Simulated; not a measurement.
# BaNb: what a guessed cell relaxes into, part 2 of 3

The task: take a trial cell of BaNb to zero force and stress.

DFT PBE, scalar-relativistic, plane waves, PAW.

## 5. Relaxation on the finer mesh

The end of the coarse run is made exact in the group found at a tolerance of 0.06 Å and reduced to its primitive cell.

Contents of input.yaml:

```yaml
crystal:
  lattice:
    - [0.0, 3.1943606191, 3.1943606191]
    - [3.1943606191, 0.0, 3.1943606191]
    - [3.1943606191, 3.1943606191, 0.0]
  atoms:
    - { symbol: Ba, position: [0.0, 0.0, 0.0], spin: 0.2 }
    - { symbol: Nb, position: [0.5, 0.5, 0.5], spin: 2.29 }
basis:
  ecutwfc: 420
kpoints:
  mp_grid: { grid: [16, 16, 16] }
hamiltonian:
  xc: pbe
scf:
  occupations: { method: gaussian, width: 0.1 }
output:
  forces: true
  stress: true
  eigenvalues: true
  populations: true
  write_density: true
  write_potential: true
  elf: true
  volumetric_format: npy
magnetization:
  spin_polarized: true
relax:
  adjacent_minimum: "off"
  f_tol: 0.01
  max_steps: 80
  cell: { stress_tol: 0.05 }
```

On the command line:

```sh
$ dft run input.yaml --threads 1 --pin off --max-ram 2560MiB --backend cpu --events-out ev --progress --plain --runs-dir out
```

Log:

```text
Warning: RAYON_NUM_THREADS=1 ignored (pool sized by the plan → 1); use --threads N
Engine: dft, x86_64-unknown-linux-gnu
Pseudopotentials: kind: paw
Pseudopotential: Ba, paw, valence charge 10, recommended cutoff 420 eV (normal), Ba.paw
Pseudopotential: Nb, paw, valence charge 13, recommended cutoff 420 eV (normal), Nb.paw
Functional definition: PBE
  parameter kappa = 0.804
  parameter beta = 0.06672455060314922
  exchange = pbe_x(kappa = kappa, mu = beta*pi^2/3)
  correlation = pbe_c(beta = beta)
Crystal: 2 atoms, lattice volume = 65.190 Å³
Basis set: ecut = 420 eV, 1243 PW (Γ), exchange–correlation on 64×64×64 points (8 copies of the dense FFT grid, shifted against one another)
Bands: 17, of which v1, the nominal top of the filled ones, is band 12 counted from 1 (11 counted from 0)
Symmetry: 48 space group operations
Space group: Fm-3m (ITA 225), of the structure as read, at distance tolerance 4.0e-5 Å
Magnetic group: BNS 225.116 (UNI 1618), of the structure as read, at distance tolerance 4.0e-5 Å
k-points: 145 of 4096
Non-local potential: Ba, projectors of the file, l = 0: 3, l = 1: 2, l = 2: 2, l = 3: 2
Non-local potential: Nb, projectors of the file, l = 0: 3, l = 1: 2, l = 2: 2, l = 3: 1
PAW form: soft (Blöchl's): semilocal exchange-correlation on the pseudo side does not see the compensation charge
PAW one-centre angular grid: Ba, 194 points (default); XC on 64 Gauss nodes
PAW one-centre angular grid: Nb, 590 points (default); XC on 64 Gauss nodes
Initial density: superposition of atomic densities (chi_scale 0.1, normalization cell)
Starting moments: Σ|m| = 2.49 μB on 2 of 2 sites
Initial wavefunctions: pseudopotential atomic-orbital guess
Functional: x = pbe(κ = 0.804, μ = 0.2195149727645171), c = pbe(β = 0.06672455060314922)
SCF iter   1: F=—  HF=-10497.896666 eV  |F-HF|=—  |Δ(HF+E_count)|=         —  Δρ=2.57e-2 (↑2.57e-2 ↓1.47e-2)  dr2=2.15e0  dr2_m=3.16e-2  M=2.389 μB ∫|m|=2.391 μB  β_m=0.30  ethr=3.10e-3  ⟨swp⟩=6.9  Hψ=29570  notcnv=0
Mixer restart at iter 1: flushing history
preconditioner: auto → Kerker (q_TF=auto, 2.293 Å⁻¹)  [metal: Δε(μ)=0.002 eV  Ē_g=8.469 eV  σ=0.100 eV  W_gap=0.01  n_scr=14 (ndim 8)  ℏωp=16.6 eV  f_vac=0.000  D(μ)=3.52/eV (n_scr^D=26)]
spin=Collinear: Kerker preconditioning applied to the charge; magnetization (m = ρ↑ − ρ↓) channel mixes plain (no charge-response kernel on spin).
SCF iter   2: F=—  HF=-10497.796209 eV  |F-HF|=—  |Δ(HF+E_count)|=   1.00e-1  Δρ=1.62e-2 (↑1.62e-2 ↓1.07e-2)  dr2=9.40e-1  dr2_m=1.25e-2  M=2.365 μB ∫|m|=2.369 μB  β_m=0.57  ethr=3.10e-3  ⟨swp⟩=2.3  Hψ=8954  notcnv=0  defer=224
SCF iter   3: F=—  HF=-10497.580185 eV  |F-HF|=—  |Δ(HF+E_count)|=   2.16e-1  Δρ=3.91e-3 (↑3.91e-3 ↓2.97e-3)  dr2=1.45e-2  dr2_m=2.20e-3  M=2.350 μB ∫|m|=2.366 μB  β_m=0.78  ethr=3.10e-3  ⟨swp⟩=3.4  Hψ=8686  notcnv=0  defer=225
SCF iter   4: F=—  HF=-10497.644283 eV  |F-HF|=—  |Δ(HF+E_count)|=         —  Δρ=5.04e-3 (↑5.04e-3 ↓3.61e-3)  dr2=4.37e-3  dr2_m=1.09e-2  M=2.617 μB ∫|m|=2.639 μB  β_m=0.78  ethr=6.32e-5  ⟨swp⟩=2.0  Hψ=11075  notcnv=0  defer=221
Mixer restart at iter 4: flushing history
SCF iter   5: F=—  HF=-10497.650525 eV  |F-HF|=—  |Δ(HF+E_count)|=   6.24e-3  Δρ=3.16e-3 (↑3.16e-3 ↓2.21e-3)  dr2=2.35e-3  dr2_m=4.16e-3  M=2.736 μB ∫|m|=2.763 μB  β_m=0.74  ethr=1.90e-5  ⟨swp⟩=2.2  Hψ=7941  notcnv=0  defer=223
SCF iter   6: F=—  HF=-10497.654000 eV  |F-HF|=—  |Δ(HF+E_count)|=   3.48e-3  Δρ=6.49e-4 (↑6.02e-4 ↓6.49e-4)  dr2=7.59e-5  dr2_m=2.10e-4  M=2.903 μB ∫|m|=2.935 μB  β_m=0.95  ethr=1.02e-5  ⟨swp⟩=2.6  Hψ=9771  notcnv=0  defer=222
SCF iter   7: F=—  HF=-10497.654760 eV  |F-HF|=—  |Δ(HF+E_count)|=   7.60e-4  Δρ=3.02e-4 (↑3.02e-4 ↓2.93e-4)  dr2=1.06e-5  dr2_m=4.98e-5  M=2.953 μB ∫|m|=2.985 μB  β_m=0.97  ethr=3.30e-7  ⟨swp⟩=2.1  Hψ=8447  notcnv=0  defer=222
SCF iter   8: F=—  HF=-10497.654883 eV  |F-HF|=—  |Δ(HF+E_count)|=   1.23e-4  Δρ=6.78e-5 (↑6.78e-5 ↓6.61e-5)  dr2=6.57e-7  dr2_m=2.55e-6  M=2.985 μB ∫|m|=3.017 μB  β_m=0.99  ethr=4.61e-8  ⟨swp⟩=2.5  Hψ=8683  notcnv=0  defer=222
SCF iter   9: F=—  HF=-10497.654895 eV  |F-HF|=—  |Δ(HF+E_count)|=   1.17e-5  Δρ=3.20e-5 (↑3.20e-5 ↓2.09e-5)  dr2=5.81e-7  dr2_m=3.69e-7  M=2.995 μB ∫|m|=3.028 μB  β_m=0.99  ethr=2.86e-9  ⟨swp⟩=2.6  Hψ=8821  notcnv=0  defer=222
SCF iter  10: F=—  HF=-10497.654896 eV  |F-HF|=—  |Δ(HF+E_count)|=   1.07e-6  Δρ=8.93e-6 (↑8.93e-6 ↓6.54e-6)  dr2=3.38e-8  dr2_m=2.76e-8  M=2.998 μB ∫|m|=3.030 μB  β_m=1.00  ethr=2.53e-9  ⟨swp⟩=2.1  Hψ=8319  notcnv=0  defer=222
SCF iter  11: F=—  HF=-10497.654896 eV  |F-HF|=—  |Δ(HF+E_count)|=   1.11e-7  Δρ=1.28e-6 (↑1.28e-6 ↓1.06e-6)  dr2=4.66e-9  dr2_m=4.05e-11  M=2.998 μB ∫|m|=3.030 μB  β_m=1.00  ethr=1.47e-10  ⟨swp⟩=2.2  Hψ=8656  notcnv=0  defer=222
SCF iter  12: F=-10497.654896 eV  HF=-10497.654896 eV  |F-HF|=5.09e-10  |Δ(HF+E_count)|=   1.69e-9  Δρ=6.69e-7 (↑6.69e-7 ↓3.36e-7)  dr2=8.49e-10  dr2_m=7.01e-11  M=2.998 μB ∫|m|=3.030 μB  ethr=2.03e-11  ⟨swp⟩=8.3  Hψ=30654  notcnv=0
SCF 1 converged in 12 iterations: F = -10497.654896 eV  dr2 = 8.49e-10
relax step   1: F+E_penalty+E_count = -10497.65489614 eV  Δ(F+E_penalty+E_count) = +0.000e0 eV  max|allowed force component| = 1.494e-28 eV/Å  Δτ_max = 0.0000 Å  P = +3.544 GPa  Ω = 65.190 Å³  (12 SCF iters, dr2 threshold 1.00e-7 eV, accepted)
[... 20 lines left out ...]
relax step   2: F+E_penalty+E_count = -10497.76768047 eV  Δ(F+E_penalty+E_count) = -1.128e-1 eV  max|allowed force component| = 1.031e-28 eV/Å  Δτ_max = 0.0000 Å  P = +1.618 GPa  Ω = 72.260 Å³  energy of the carried Pulay correction = -3.788e-4 eV  (10 SCF iters, dr2 threshold 2.00e-7 eV, accepted)
[... 17 lines left out ...]
relax step   3: F+E_penalty+E_count = -10497.81028814 eV  Δ(F+E_penalty+E_count) = -4.261e-2 eV  max|allowed force component| = 1.150e-29 eV/Å  Δτ_max = 0.0000 Å  P = +0.480 GPa  Ω = 79.483 Å³  energy of the carried Pulay correction = -7.279e-4 eV  (10 SCF iters, dr2 threshold 2.00e-7 eV, accepted)
[... 14 lines left out ...]
relax step   4: F+E_penalty+E_count = -10497.81585012 eV  Δ(F+E_penalty+E_count) = -5.562e-3 eV  max|allowed force component| = 7.823e-29 eV/Å  Δτ_max = 0.0000 Å  P = +0.021 GPa  Ω = 82.983 Å³  energy of the carried Pulay correction = -8.849e-4 eV  (8 SCF iters, dr2 threshold 2.00e-7 eV, accepted)
[... 15 lines left out ...]
relax step   5: F+E_penalty+E_count = -10497.81759049 eV  Δ(F+E_penalty+E_count) = -1.740e-3 eV  max|allowed force component| = 8.454e-29 eV/Å  Δτ_max = 0.0000 Å  P = +0.051 GPa  Ω = 82.983 Å³  stress off target by 5.11e-2 GPa  SCF on the basis re-selected at this cell (its energy is not comparable with the rows above)  (9 SCF iters)
[... 15 lines left out ...]
relax step   6: F+E_penalty+E_count = -10497.81762844 eV  Δ(F+E_penalty+E_count) = -3.795e-5 eV  max|allowed force component| = 9.742e-29 eV/Å  Δτ_max = 0.0000 Å  P = -0.005 GPa  Ω = 83.391 Å³  energy of the carried Pulay correction = -2.014e-5 eV  (9 SCF iters, dr2 threshold 6.53e-9 eV, accepted)
[... 9 lines left out ...]
relax step   7: F+E_penalty+E_count = -10497.81764906 eV  Δ(F+E_penalty+E_count) = -2.062e-5 eV  max|allowed force component| = 7.258e-29 eV/Å  Δτ_max = 0.0000 Å  P = -0.006 GPa  Ω = 83.391 Å³  stress off target by 5.69e-3 GPa  SCF on the basis re-selected at this cell (its energy is not comparable with the rows above)  (5 SCF iters)
basis re-selected at this cell: Δ(F+E_penalty+E_count) = -2.062e-5 eV, ΔP = -0.000 GPa vs the last step (what re-selecting the basis moved, of the pressure what is left beyond the Pulay correction that the steps carried, after the strain that the cell walked since its last selection, with what the two solves' SCF thresholds leave and, on support functions, any second-order correction that the steps lacked; it is no measure of the basis error at this ecutwfc). This SCF's stress stands 5.69e-3 GPa from its target on what of the cell is left free (relax.cell.stress_tol is 5.00e-2 GPa) and its largest allowed force component is 7.26e-29 eV/Å (relax.f_tol is 1.00e-2 eV/Å): within both
SCF converged after 5 iterations
Magnetization: 4.1391 μB (13.5695 up, 9.4305 down)
Absolute magnetization: 4.1395 μB (∫|ρ↑−ρ↓|, with the PAW one-centre terms)
Spin contamination: 0.0437 ħ² per cell (⟨S²⟩ above its minimum at these occupations)
Per-site moments (μB) at R_I (Å): [(0.24707229937992553, 1.4303884983361501), (2.9633324750776824, 1.4303884983361501)]
Free energy (F): -10497.817649 eV
Harris-Foulkes:  -10497.817649 eV  (|F-HF|=3.64e-12)
Internal energy: -10497.791992 eV  (E = F + TS)
E sigma→0 (E₀):  -10497.804820 eV
Entropy (-TS):   -0.025657 eV (-12.829 meV/atom)
Fermi energy:    7.613895 eV
--- Per-component energies (eV) ---
  E_band       = -255.349887
  E_kinetic    = 560.780359
  E_local      = -1542.196391  (includes V_loc(G=0)·N_el)
  E_nonlocal   = 183.058991
  E_hartree    = 516.253256
  E_xc         = -340.035535
  E_vxc        = -343.939908  (∫ρ·V_xc dr)
  E_paw        = -8301.127751  (= ΣΔE_a)
  E_vpaw       = -145.559495  (= ΣTr[D̂ρ^β])
  E_aug_tail   = 0.000006  (compensation charges beyond the density's cutoff)
  E_ewald      = -1574.524927
  E_smearing   = -0.025657  (= −TS)
  E_closure    = 0.000000  (closes the sum)
  Σ components = -10497.817649   (vs F -10497.817649, Δ=0.00e0)
--- Forces (eV/Å), atoms counted from 1 ---
  atom   1  Ba    -0.00000000     0.00000000    -0.00000000
  atom   2  Nb     0.00000000    -0.00000000     0.00000000
  max |Σ_I F_I| component: 1.41e-28 eV/Å
--- Stress (GPa, compression-positive) ---
       -0.005694       0.000000       0.000000
        0.000000      -0.005694       0.000000
        0.000000       0.000000      -0.005694
  P = ⅓ Tr σ = -0.0057 GPa (-0.057 kbar)
--- Band table (eV; the first three rows and the last of 290) ---
  k-point 0 ↑: bands = ["-47.6178", "-23.8396", "-23.8396", "-23.8396", "-20.0473", "-5.2495", "-5.2495", "-5.2495", "3.9984", "6.2616", "6.2616", "6.5260", "6.5260", "6.5260", "11.9591", "11.9591", "11.9591"]
  k-point 1 ↑: bands = ["-47.6178", "-23.8399", "-23.8396", "-23.8396", "-20.0464", "-5.2606", "-5.2522", "-5.2522", "4.0570", "6.2907", "6.2907", "6.5257", "6.5515", "6.5515", "11.6585", "11.8654", "11.8654"]
  k-point 2 ↑: bands = ["-47.6178", "-23.8409", "-23.8397", "-23.8397", "-20.0440", "-5.2919", "-5.2598", "-5.2598", "4.2292", "6.3769", "6.3769", "6.5275", "6.6262", "6.6262", "11.1049", "11.5153", "11.5153"]
  k-point 144 ↓: bands = ["-46.0319", "-22.0214", "-22.0203", "-22.0203", "-19.9119", "-5.2372", "-5.2372", "-5.2061", "7.7223", "7.7529", "7.7529", "8.6546", "9.6491", "9.8089", "9.9500", "10.8251", "10.8251"]
--- Relaxed structure (5 steps of the walk, 5 accepted, 2 SCFs on fresh bases) ---
  F+E_penalty+E_count = -10497.81764906 eV   max|allowed force component| = 7.258e-29 eV/Å   (the final SCF, on the basis selected at the relaxed cell)
  cell:  # Å, volume = 83.3912 Å³
    - [4.318464636162237e-34, 3.46760848081491, 3.46760848081491]
    - [3.46760848081491, 3.3199533401835322e-34, 3.46760848081491]
    - [3.46760848081491, 3.46760848081491, 8.195724292443725e-34]
  atoms:
    - { symbol: Ba, position: [-1.8087468893107775e-34, 2.612634395672788e-34, 1.0048593829387135e-34] }
    - { symbol: Nb, position: [0.49999999999999994, 0.49999999999999994, 0.49999999999999994] }
--- Löwdin populations: 2 sites ---
  site symbol       q [e]    m [muB]
     0     Ba      8.7435     0.0130
     1     Nb     13.7307     3.9403
  spilling = 0.022860 (of n_electrons = 23.000000)
```

It took 85 s on 1 thread of Intel Xeon 6975P-C (Granite Rapids), shared host; peak memory 0.74 GiB.

Step by step:

| step | E - E(step 1) (eV/cell) | largest force component (eV/Å) | pressure (GPa) | volume (Å³) |
| --- | --- | --- | --- | --- |
| 1 | 0.0000 | 0.0000 | 3.54 | 65.19 |
| 2 | -0.1128 | 0.0000 | 1.62 | 72.26 |
| 3 | -0.1554 | 0.0000 | 0.48 | 79.48 |
| 4 | -0.1610 | 0.0000 | 0.02 | 82.98 |
| 5 | -0.1627 | 0.0000 | 0.05 | 82.98 |
| 6 | -0.1627 | 0.0000 | -0.01 | 83.39 |
| 7 | -0.1628 | 0.0000 | -0.01 | 83.39 |

Step 1 is the start. Steps 5, 7 each repeat the geometry before them on a plane-wave basis chosen anew, so the energy can jump there without any move.

Lengths and angles in the start's conventional setting:

|  | before | after | change |
| --- | --- | --- | --- |
| a (Å) | 6.389 | 6.935 | +8.6 % |
| b (Å) | 6.389 | 6.935 | +8.6 % |
| c (Å) | 6.389 | 6.935 | +8.6 % |
| volume (Å³/atom) | 32.60 | 41.70 | +27.9 % |
| shortest distance (Å) | 3.194 | 3.468 | +8.6 % |
| space group (0.01 Å) | Fm-3m | Fm-3m | same |

The run keeps the 48 symmetry operations of the start, so it could not have lowered the symmetry.

Site by site:

```tsv
atom	moment in the atom's sphere (μB)	Löwdin electrons
Ba1	0.25	8.74
Nb2	2.96	13.73
```

The Löwdin counts miss 0.53 of the 23 electrons, which the atomic orbitals do not span, so they are no charges.

The maps below are laid out on this run's own conventional cell (a, b, c = 6.935, 6.935, 6.935 Å).

Density in a lattice plane of the grid's cell (edges 6.94 and 6.94 Å, at 0.000 of the third edge), which holds Ba and Nb.

Values in e/Å³, 12 rows by 12 columns:
```
1.34 1.22 0.26 0.09 0.20 1.49 3.75 1.48 0.20 0.09 0.26 1.22
0.46 0.26 0.08 0.06 0.09 0.20 0.34 0.20 0.09 0.06 0.08 0.26
0.12 0.09 0.06 0.05 0.06 0.09 0.12 0.09 0.06 0.05 0.06 0.09
0.34 0.20 0.09 0.06 0.08 0.26 0.46 0.26 0.08 0.06 0.09 0.20
3.75 1.49 0.20 0.09 0.26 1.22 1.34 1.22 0.26 0.09 0.20 1.48
4.41 3.75 0.34 0.12 0.46 1.34 0.20 1.34 0.46 0.12 0.34 3.75
3.75 1.48 0.20 0.09 0.26 1.22 1.34 1.22 0.26 0.09 0.20 1.49
0.34 0.20 0.09 0.06 0.08 0.26 0.46 0.26 0.08 0.06 0.09 0.20
0.12 0.09 0.06 0.05 0.06 0.09 0.12 0.09 0.06 0.05 0.06 0.09
0.46 0.26 0.08 0.06 0.09 0.20 0.34 0.20 0.09 0.06 0.08 0.26
1.34 1.22 0.26 0.09 0.20 1.48 3.75 1.49 0.20 0.09 0.26 1.22
0.20 1.34 0.46 0.12 0.34 3.75 4.41 3.75 0.34 0.12 0.46 1.34
```
Columns run along the first of these edges and rows up along the second, over one cell in 12 and 12 even steps from the bottom left corner. Atoms in the plane (fractional): Ba at (0.00, 0.00), Ba at (0.50, 0.50), Nb at (0.00, 0.50), Nb at (0.50, 0.00).

ELF in the same plane.

Values, 12 rows by 12 columns:
```
0.67 0.87 0.48 0.19 0.27 0.64 0.78 0.64 0.27 0.19 0.48 0.87
0.70 0.48 0.11 0.22 0.31 0.27 0.37 0.27 0.31 0.22 0.10 0.48
0.19 0.19 0.22 0.27 0.22 0.19 0.19 0.19 0.22 0.27 0.22 0.19
0.37 0.27 0.31 0.22 0.11 0.48 0.70 0.48 0.10 0.22 0.31 0.27
0.78 0.64 0.27 0.19 0.48 0.87 0.67 0.87 0.48 0.19 0.27 0.64
0.07 0.78 0.37 0.19 0.70 0.67 0.04 0.67 0.70 0.19 0.37 0.78
0.78 0.64 0.27 0.19 0.48 0.87 0.67 0.87 0.48 0.19 0.27 0.64
0.37 0.27 0.31 0.22 0.10 0.48 0.70 0.48 0.11 0.22 0.31 0.27
0.19 0.19 0.22 0.27 0.22 0.19 0.19 0.19 0.22 0.27 0.22 0.19
0.70 0.48 0.10 0.22 0.31 0.27 0.37 0.27 0.31 0.22 0.11 0.48
0.67 0.87 0.48 0.19 0.27 0.64 0.78 0.64 0.27 0.19 0.48 0.87
0.04 0.67 0.70 0.19 0.37 0.78 0.07 0.78 0.37 0.19 0.70 0.67
```
Columns run along the first of these edges and rows up along the second, over one cell in 12 and 12 even steps from the bottom left corner. Atoms in the plane (fractional): Ba at (0.00, 0.00), Ba at (0.50, 0.50), Nb at (0.00, 0.50), Nb at (0.50, 0.00).

Both are smooth fields of the valence electrons: close to the nuclei they are not physical.

Spin density (up less down) in a lattice plane of the grid's cell (edges 6.94 and 6.94 Å, at 0.000 of the third edge), which holds Ba and Nb.

Ten even steps from ' ' (0.00 e/Å³) to '@' (0.57 e/Å³):
```
              ..::++%%%%@@%%%%++::..            
                ..::++##@@##++::..              
                  ..::--==--::..                
                    ..........                  
                                                
......                                      ....
==--::..                                  ..::--
@@##++::..                              ..::++##
@@%%%%++::..                          ..::++%%%%
@@@@@@##--..                          ..--##@@@@
@@%%%%++::..                          ..::++%%%%
@@##++::..                              ..::++##
==--::..                                  ..::--
......                                      ....
                                                
                    ..........                  
                  ..::--==--::..                
                ..::++##@@##++::..              
              ..::++%%%%@@%%%%++::..            
              ..--##@@@@@@@@@@##--..            
```
Columns run along the first of these edges and rows up along the second, over one cell in 24 and 20 even steps from the bottom left corner. Atoms in the plane (fractional): Ba at (0.00, 0.00), Ba at (0.50, 0.50), Nb at (0.00, 0.50), Nb at (0.50, 0.00).

[end of part 2 of 3]
